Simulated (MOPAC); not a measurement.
# A workflow on SnH4 (SMILES [H][Sn]([H])([H])[H])

We compute a geometry optimisation (singlet SnH4, PM6), then the harmonic vibrations (singlet SnH4, PM6), then energy and one-electron properties (singlet SnH4, PM6), then a single-point energy (triplet SnH4, PM6), then a geometry optimisation (triplet SnH4, PM6) of H4Sn. 

Program for the calculation: MOPAC 23.2.5.

6 further runs of the same task are left out: 2 that didn't finish, 4 set aside as unsound or not needed.

## 1. Starting point

The species is SnH4 (5 atoms), meant as a singlet with charge 0. SMILES: `[H][Sn]([H])([H])[H]`. All atoms were displaced at random from a relaxed shape. The run starts from this shape.

Bond lengths: Sn1–H2 1.606 Å, Sn1–H3 1.693 Å, Sn1–H4 1.647 Å, Sn1–H5 1.688 Å. Angles: H2–Sn1–H3 113.5°, H2–Sn1–H4 111.1°, H2–Sn1–H5 113.4°, H3–Sn1–H4 100.8°, H3–Sn1–H5 105.2°, H4–Sn1–H5 112.0°.

## 2. A geometry optimisation at PM6 (COSMO water) (run 1)

input.mop

```
pm6 gnorm=0.01 ef cycles=300 eps=78.4 gradients aux(precision=6) threads=1
optimise of H4Sn

Sn    -0.040945 1    -0.008826 1     0.071131 1
H     -0.017041 1     0.045895 1     1.676494 1
H      1.500893 1     0.004592 1    -0.628198 1
H     -0.677607 1     1.373187 1    -0.559810 1
H     -0.794466 1    -1.389544 1    -0.542553 1
```

The run is started by

```console
$ mopac input.mop
```

input.out:

```text
MOPAC v23.2.5
PM6 CALCULATION RESULTS
[...]
 *  GNORM      - EXIT WHEN GRADIENT NORM DROPS BELOW 0.010
[...]
           Empirical Formula: H4 Sn  =     5 atoms
      MOLECULAR POINT GROUP   :   C1
[...]
 CYCLE:     1 TIME:   0.004 TIME LEFT:  2.00D  GRAD.:    91.586 HEAT:  47.62700
[...]
 CYCLE:    28 TIME:   0.004 TIME LEFT:  2.00D  GRAD.:     0.013 HEAT:  42.86779
[...]
     SCF FIELD WAS ACHIEVED
[...]
          FINAL HEAT OF FORMATION =         42.86779 KCAL/MOL =     179.35882 KJ/MOL
          VAN DER WAALS AREA      =         85.52 SQUARE ANGSTROMS
          DIELECTRIC ENERGY       =         -0.00010 EV
          COSMO AREA              =         85.52 SQUARE ANGSTROMS
          COSMO VOLUME            =         72.46 CUBIC ANGSTROMS
          GRADIENT NORM           =          0.01255          =       0.00561 PER ATOM
          IONIZATION POTENTIAL    =         11.311586 EV
          HOMO LUMO ENERGIES (EV) =        -11.312  2.277
          NO. OF FILLED LEVELS    =          4
          MOLECULAR WEIGHT        =        122.7216         POINT GROUP:  Td
[...]
                             CARTESIAN COORDINATES
   1   Sn       -0.029108544    -0.004138145     0.048351065
   2    H       -0.010338700     0.020541202     1.749707733
   3    H        1.568467623    -0.043855102    -0.536213997
   4    H       -0.810475121     1.392169302    -0.530710379
   5    H       -0.864320637    -1.385596664    -0.489649019
           Empirical Formula: H4 Sn  =     5 atoms
      MOLECULAR POINT GROUP   :   Td
[...]
              NET ATOMIC CHARGES AND DIPOLE CONTRIBUTIONS
  ATOM NO.   TYPE          CHARGE      No. of ELECS.   s-Pop       p-Pop
    1         Sn          -0.029567        4.0296     1.35917     2.67040
    2          H           0.007415        0.9926     0.99259
    3          H           0.007411        0.9926     0.99259
    4          H           0.007372        0.9926     0.99263
    5          H           0.007369        0.9926     0.99263
 DIPOLE           X         Y         Z       TOTAL
 POINT-CHG.     0.000     0.000     0.000     0.000
 HYBRID        -0.000    -0.000    -0.000     0.000
 SUM            0.000     0.000     0.000     0.000
[...]
 * JOB ENDED NORMALLY *
[...]
```

Run time: 0.1 s. Hardware: 1 thread of Arm Neoverse V2, shared host.

Step by step:

```tsv
step	energy from the first frame kept (eV)	largest force (eV/Å)
0	0.0000	2.6195
2	-0.1529	0.5827
4	-0.1807	0.2780
6	-0.2015	0.1787
8	-0.2053	0.0940
10	-0.2063	0.0280
12	-0.2064	0.0089
14	-0.2064	0.0020
16	-0.2064	0.0009
18	-0.2064	0.0003
20	-0.2064	0.0003
22	-0.2064	0.0003
24	-0.2064	0.0003
26	-0.2064	0.0003
27	-0.2064	0.0003
```

After the run. Bond lengths: Sn1–H2 1.702 Å, Sn1–H3 1.702 Å, Sn1–H4 1.702 Å, Sn1–H5 1.702 Å. Angles: H2–Sn1–H3 109.5°, H2–Sn1–H4 109.5°, H2–Sn1–H5 109.5°, H3–Sn1–H4 109.5°, H3–Sn1–H5 109.5°, H4–Sn1–H5 109.5°.

## 3. Vibrational wavenumbers at PM6 (COSMO water) (run 2)

input.mop

```
PM6 LET THERMO EPS=78.4 FORCE THREADS=1 AUX(PRECISION=6)
H4Sn charge 0

Sn    -0.029109 +1    -0.004138 +1     0.048351 +1
H     -0.010339 +1     0.020541 +1     1.749708 +1
H      1.568468 +1    -0.043855 +1    -0.536214 +1
H     -0.810475 +1     1.392169 +1    -0.530710 +1
H     -0.864321 +1    -1.385597 +1    -0.489649 +1
```

The run is started by

```console
$ mopac input.mop
```

input.out:

```text
MOPAC v23.2.5
PM6 CALCULATION RESULTS
[...]
           Empirical Formula: H4 Sn  =     5 atoms
      MOLECULAR POINT GROUP   :   Td
[...]
 DIPOLE           X         Y         Z       TOTAL
 POINT-CHG.     0.000     0.000     0.000     0.000
 HYBRID        -0.000    -0.000    -0.000     0.000
 SUM            0.000     0.000     0.000     0.000
          GRADIENT NORM =   0.02659
[...]
          ZERO POINT ENERGY      19.326 KCAL/MOL
[...]
 FREQUENCY           704.85         Sn1 -- H 2         +27.6% ( 45.7%)      1.5%
[...]
 FREQUENCY           836.92         Sn1 -- H 5         +25.0% ( 35.7%)      0.0%
[...]
 FREQUENCY          2423.26         Sn1 -- H 3         +25.0% ( 50.0%)    100.0%
[...]
 FREQUENCY          2435.68         Sn1 -- H 5         +57.6% ( 75.9%)     99.7%
[...]
   TEMP. (K)   PARTITION FUNCTION   H.O.F.    ENTHALPY  HEAT CAPACITY ENTROPY
                                   KCAL/MOL   CAL/MOLE    CAL/K/MOL  CAL/K/MOL
 298.00  VIB.     0.1147D+01                   293.9509     3.6489     1.2587
         ROT.     0.1381D+03                   888.2803     2.9808    12.7737
         INT.     0.1584D+03                  1182.2312     6.6297    14.0325
         TRA.     0.1314D+28                  1480.4672     4.9680    40.3261
         TOT.                       42.868    2662.6984    11.5977    54.3585
 200.00  VIB.     0.1024D+01                    49.8480     1.3261     0.2965
         ROT.     0.7593D+02                   596.1613     2.9808    11.5851
[...]
           FORCE CONSTANT IN CARTESIAN COORDINATES (Millidynes/A)
    ATOM   CHEMICAL       X               Y               Z
   NUMBER   SYMBOL  FORCE CONSTANT  FORCE CONSTANT  FORCE CONSTANT
      1      Sn        5.127737        5.127737        5.127737
      2       H        3.484945        0.212624        0.212624
      3       H        0.576211        3.121359        0.212624
      4       H        0.576277        0.939869        2.394049
      5       H        0.576160        0.939740        2.394294
[...]
 * JOB ENDED NORMALLY *
[...]
```

Wall time 0.06 s (1 thread of Arm Neoverse V2, shared host).

## 4. Energy and one-electron properties at PM6 (COSMO water) (run 3)

run.mop

```
DISP 1SCF EPS=78.4 PRTINT DENSITY PM6 AUX(PRECISION=6) THREADS=1
H4Sn charge 0

Sn    -0.029109 1    -0.004138 1     0.048351 1
H     -0.010339 1     0.020541 1     1.749708 1
H      1.568468 1    -0.043855 1    -0.536214 1
H     -0.810475 1     1.392169 1    -0.530710 1
H     -0.864321 1    -1.385597 1    -0.489649 1
```

The run is started by

```console
$ mopac run.mop
```

run.out:

```text
MOPAC v23.2.5
PM6 CALCULATION RESULTS
[...]
           Empirical Formula: H4 Sn  =     5 atoms
      MOLECULAR POINT GROUP   :   Td
[...]
     SCF FIELD WAS ACHIEVED
[...]
                              SUM =         42.86779 KCAL/MOL = FINAL HEAT OF FORMATION
          VAN DER WAALS AREA      =         85.52 SQUARE ANGSTROMS
          TOTAL ENERGY            =       -126.63664 EV
          ELECTRONIC ENERGY       =        -97.95788 EV
          CORE-CORE REPULSION     =        -28.67876 EV
          DIELECTRIC ENERGY       =         -0.00010 EV
          COSMO AREA              =         85.52 SQUARE ANGSTROMS
          COSMO VOLUME            =         72.46 CUBIC ANGSTROMS
          IONIZATION POTENTIAL    =         11.311585 EV
          HOMO LUMO ENERGIES (EV) =        -11.312  2.277
          NO. OF FILLED LEVELS    =          4
[...]
                             CARTESIAN COORDINATES
   1   Sn       -0.029109000    -0.004138000     0.048351000
   2    H       -0.010339000     0.020541000     1.749708000
   3    H        1.568468000    -0.043855000    -0.536214000
   4    H       -0.810475000     1.392169000    -0.530710000
   5    H       -0.864321000    -1.385597000    -0.489649000
[...]
              NET ATOMIC CHARGES AND DIPOLE CONTRIBUTIONS
  ATOM NO.   TYPE          CHARGE      No. of ELECS.   s-Pop       p-Pop
    1         Sn          -0.029565        4.0296     1.35917     2.67040
    2          H           0.007414        0.9926     0.99259
    3          H           0.007411        0.9926     0.99259
    4          H           0.007372        0.9926     0.99263
    5          H           0.007368        0.9926     0.99263
 DIPOLE           X         Y         Z       TOTAL
 POINT-CHG.     0.000     0.000     0.000     0.000
 HYBRID        -0.000    -0.000    -0.000     0.000
 SUM            0.000     0.000     0.000     0.000
[...]
 * JOB ENDED NORMALLY *
[...]
```

It took 0.02 s on 1 thread of Arm Neoverse V2, shared host.

Atomic charges (e):

```tsv
atom	program's own
Sn1	-0.030
H2	+0.007
H3	+0.007
H4	+0.007
H5	+0.007
```

## 5. The triplet: a single-point energy at PM6 (COSMO water) (run 4)

h4sn.mop

```
PM6 DISP EPS=78.4 TRIPLET 1SCF OPEN(2,2) AUX(PRECISION=6) THREADS=1
PM6 energy

Sn    -0.029109 1    -0.004138 1     0.048351 1
H     -0.010339 1     0.020541 1     1.749708 1
H      1.568468 1    -0.043855 1    -0.536214 1
H     -0.810475 1     1.392169 1    -0.530710 1
H     -0.864321 1    -1.385597 1    -0.489649 1
```

The run is started by

```console
$ mopac h4sn.mop
```

h4sn.out:

```text
MOPAC v23.2.5
PM6 CALCULATION RESULTS
[...]
           Empirical Formula: H4 Sn  =     5 atoms
      MOLECULAR POINT GROUP   :   Td
[...]
     SCF FIELD WAS ACHIEVED
[...]
                              SUM =        185.16927 KCAL/MOL = FINAL HEAT OF FORMATION
          VAN DER WAALS AREA      =         85.52 SQUARE ANGSTROMS
          TOTAL ENERGY            =       -120.46586 EV
          ELECTRONIC ENERGY       =        -91.78710 EV
          CORE-CORE REPULSION     =        -28.67876 EV
          DIELECTRIC ENERGY       =         -0.02872 EV
          COSMO AREA              =         85.52 SQUARE ANGSTROMS
          COSMO VOLUME            =         72.46 CUBIC ANGSTROMS
          NO. OF FILLED LEVELS    =          3
[...]
                             CARTESIAN COORDINATES
   1   Sn       -0.029109000    -0.004138000     0.048351000
   2    H       -0.010339000     0.020541000     1.749708000
   3    H        1.568468000    -0.043855000    -0.536214000
   4    H       -0.810475000     1.392169000    -0.530710000
   5    H       -0.864321000    -1.385597000    -0.489649000
           Empirical Formula: H4 Sn  =     5 atoms
      MOLECULAR POINT GROUP   :   Td
[...]
              NET ATOMIC CHARGES AND DIPOLE CONTRIBUTIONS
  ATOM NO.   TYPE          CHARGE      No. of ELECS.   s-Pop       p-Pop
    1         Sn           0.020708        3.9793     1.62303     2.35626
    2          H          -0.034474        1.0345     1.03447
    3          H          -0.035055        1.0351     1.03505
    4          H          -0.034359        1.0344     1.03436
    5          H           0.083180        0.9168     0.91682
 DIPOLE           X         Y         Z       TOTAL
 POINT-CHG.    -0.477    -0.780    -0.303     0.963
 HYBRID         0.456     0.756     0.294     0.931
 SUM           -0.020    -0.023    -0.009     0.032
[...]
 * JOB ENDED NORMALLY *
[...]
```

It took 0.04 s on 1 thread of Arm Neoverse V2, shared host.

## 6. The triplet: a geometry optimisation at PM6 (COSMO water) (run 5)

run.mop: that of step 4 with these lines changed.

```diff
@@ -1,3 +1,3 @@
-DISP 1SCF EPS=78.4 PRTINT DENSITY PM6 AUX(PRECISION=6) THREADS=1
-H4Sn charge 0
+CYCLES=200 TRIPLET EPS=78.4 GNORM=0.01 OPEN(2,2) PM6 AUX(PRECISION=9) THREADS=1
+H4Sn
```

The run is started by

```console
$ mopac run.mop
```

run.out:

```text
MOPAC v23.2.5
PM6 CALCULATION RESULTS
[...]
 *  GNORM      - EXIT WHEN GRADIENT NORM DROPS BELOW 0.010
[...]
           Empirical Formula: H4 Sn  =     5 atoms
      MOLECULAR POINT GROUP   :   Td
[...]
 CYCLE:     1 TIME:   0.008 TIME LEFT:  2.00D  GRAD.:   264.875 HEAT:  185.1693
[...]
 CYCLE:    27 TIME:   0.004 TIME LEFT:  2.00D  GRAD.:     0.007 HEAT:  113.6813
[...]
     SCF FIELD WAS ACHIEVED
[...]
          FINAL HEAT OF FORMATION =        113.68126 KCAL/MOL =     475.64237 KJ/MOL
          VAN DER WAALS AREA      =        104.18 SQUARE ANGSTROMS
          DIELECTRIC ENERGY       =         -0.02811 EV
          COSMO AREA              =        104.18 SQUARE ANGSTROMS
          COSMO VOLUME            =         83.19 CUBIC ANGSTROMS
          GRADIENT NORM           =          0.00728          =       0.00326 PER ATOM
          NO. OF FILLED LEVELS    =          3
          AND NO. OF OPEN LEVELS  =          2
          MOLECULAR WEIGHT        =        122.7216         POINT GROUP:  C1
[...]
                             CARTESIAN COORDINATES
   1   Sn        0.044317472     0.173339339     0.137569931
   2    H        0.106477117     0.168348696     1.840105610
   3    H        1.536494678    -0.178100144    -0.605565467
   4    H       -0.745189440     1.533834900    -0.516745361
   5    H       -1.811252432    -3.466758792    -1.492838110
           Empirical Formula: H4 Sn  =     5 atoms
      MOLECULAR POINT GROUP   :   C1
[...]
              NET ATOMIC CHARGES AND DIPOLE CONTRIBUTIONS
  ATOM NO.   TYPE          CHARGE      No. of ELECS.   s-Pop       p-Pop
    1         Sn          -0.129753        4.1298     1.49533     2.63442
    2          H           0.043283        0.9567     0.95672
    3          H           0.043501        0.9565     0.95650
    4          H           0.042962        0.9570     0.95704
    5          H           0.000008        1.0000     0.99999
 DIPOLE           X         Y         Z       TOTAL
 POINT-CHG.     0.162     0.206     0.064     0.270
 HYBRID         0.540     0.710     0.214     0.917
 SUM            0.702     0.916     0.278     1.187
[...]
 * JOB ENDED NORMALLY *
[...]
```

Wall time 0.14 s (1 thread of Arm Neoverse V2, shared host).

Steps, from the record of the run:

```tsv
step	energy from the first frame kept (eV)	largest force (eV/Å)
0	0.0000	8.1204
2	-2.3158	3.3478
4	-2.9530	0.4920
6	-3.0432	0.1943
8	-3.0682	0.2752
10	-3.0839	0.2335
12	-3.0967	0.1061
14	-3.0980	0.0470
16	-3.0995	0.0452
18	-3.0999	0.0143
20	-3.1001	0.0223
22	-3.0999	0.0105
24	-3.1000	0.0020
26	-3.1000	0.0002
```

After the run. Bond lengths: Sn1–H2 1.704 Å, Sn1–H3 1.704 Å, Sn1–H4 1.704 Å. Angles: H2–Sn1–H3 113.8°, H2–Sn1–H4 113.8°, H3–Sn1–H4 113.8°.

## 7. What came out

| quantity | value |
| --- | --- |
| run 1, PM6: dipole moment | 0.00 D |
| run 1, PM6: HOMO energy | -11.31 eV |
| run 1, PM6: LUMO energy | 2.28 eV |
| run 1, PM6: HOMO–LUMO gap | 13.59 eV |
| run 1, PM6: heat of formation | 42.9 kcal/mol |
| run 3, PM6: total energy | -4.65381 Eh |
| triplet, run 4: total energy | -4.42704 Eh |
| triplet, run 4: dipole moment | 0.03 D |
| triplet, run 4: heat of formation | 185.2 kcal/mol |
| triplet, run 5: dipole moment | 1.19 D |
| triplet, run 5: heat of formation | 113.7 kcal/mol |
| vertical energy of the triplet above the singlet | 6.171 eV |
| adiabatic energy of the triplet above the singlet (no zero-point term) | 3.071 eV |

**Reading.** At this shape the triplet lies 6.17 eV (142 kcal/mol) above the singlet. The adiabatic energy of the triplet above the singlet (no zero-point term) is 3.07 eV (71 kcal/mol). The second species lost a bond as it relaxed, so this leads to another structure. The optimisation (run 1, PM6) took 27 steps and changed the energy by -0.206 eV. The optimisation (triplet, run 5) took 26 steps and changed the energy by -3.100 eV. Bonds broke or formed on the way.
